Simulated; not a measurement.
# K3Ti: a trial structure relaxed

Where does K3Ti go from the start given, Cu3Au (L1_2) type (Pm-3m, No. 221)?

Program: an electronic-structure code. Level of theory: DFT PBE, scalar-relativistic, plane waves, PAW. These are calculated values, not measurements.

## (1) The system as given

The structure is cubic, space group Pm-3m (No. 221). The conventional cell has a = 4.955 Å, b = 4.955 Å, c = 4.955 Å, α = 90.00°, β = 90.00°, γ = 90.00°. K (site symmetry 4/mmm) has 8 K at 3.50 Å and 4 Ti at 3.50 Å as nearest neighbours. Around Ti (site symmetry m-3m) lie 12 K at 3.50 Å.

Structure file:

```xyz
4
Lattice="4.9548 0.0000 0.0000 0.0000 4.9548 0.0000 0.0000 0.0000 4.9548" Properties=species:S:1:pos:R:3 pbc="T T T"
K     0.0000    2.4774    2.4774
K     2.4774    0.0000    2.4774
K     2.4774    2.4774    0.0000
Ti    0.0000    0.0000    0.0000
```

## (2) Quick check of gap, pressure and forces

input.yaml

```yaml
crystal:
  lattice:
    - [4.9548338255, 0.0, 0.0]
    - [0.0, 4.9548338255, 0.0]
    - [0.0, 0.0, 4.9548338255]
  atoms:
    - { symbol: K, position: [0.0, 0.5, 0.5] }
    - { symbol: K, position: [0.5, 0.0, 0.5] }
    - { symbol: K, position: [0.5, 0.5, 0.0] }
    - { symbol: Ti, position: [0.0, 0.0, 0.0] }
basis:
  ecutwfc: 420
kpoints:
  mp_grid: { grid: [4, 4, 4] }
hamiltonian:
  xc: pbe
scf:
  occupations: { method: gaussian, width: 0.1 }
  lower_state_search: "off"
output:
  forces: true
  stress: true
  eigenvalues: true
```

Run with:

```
> dft run input.yaml --threads 1 --pin off --max-ram 2560MiB --backend cpu --events-out ev --progress --plain --runs-dir out
```

The log of the run, shortened:

```text
Warning: RAYON_NUM_THREADS=1 ignored (pool sized by the plan → 1); use --threads N
[...]
Pseudopotentials: kind: paw
Pseudopotential: K, paw, valence charge 9, recommended cutoff 420 eV (normal), K.paw
Pseudopotential: Ti, paw, valence charge 12, recommended cutoff 420 eV (normal), Ti.paw
Functional definition: PBE
[...]
Crystal: 4 atoms, lattice volume = 121.643 Å³
Basis set: ecut = 420 eV, 2373 PW (Γ), exchange–correlation on 72×72×72 points (8 copies of the dense FFT grid, shifted against one another)
Bands: 24, of which v1, the nominal top of the filled ones, is band 20 counted from 1 (19 counted from 0)
Symmetry: 48 space group operations
Space group: Pm-3m (ITA 221), of the structure as read, at distance tolerance 5.0e-5 Å
[...]
SCF converged after 7 iterations
Free energy (F): -7107.342936 eV
[...]
E sigma→0 (E₀):  -7107.314154 eV
Entropy (-TS):   -0.057565 eV (-14.391 meV/atom)
Fermi energy:    7.051851 eV
[...]
--- Forces (eV/Å), atoms counted from 1 ---
  atom   1  K      0.00000000     0.00000000     0.00000000
  atom   2  K     -0.00000000    -0.00000000     0.00000000
  atom   3  K      0.00000000    -0.00000000    -0.00000000
  atom   4  Ti    -0.00000000     0.00000000     0.00000000
[...]
--- Stress (GPa, compression-positive) ---
        8.671772       0.000000       0.000000
        0.000000       8.671772      -0.000000
       -0.000000      -0.000000       8.671772
  P = ⅓ Tr σ = 8.6718 GPa (86.718 kbar)
--- Band table (eV; the first three rows and the last of 10) ---
[... band rows left out ...]
[...]
```

It took 2.8 s on 1 thread of Arm Neoverse V1, shared host; peak memory 0.34 GiB.

From the probe: pressure 8.7 GPa, largest force 0.00 eV/Å, gap on this mesh none (metal). With stress or forces this large, a rough relaxation on a coarse mesh goes ahead of the careful one.

[end of part 1 of 4]
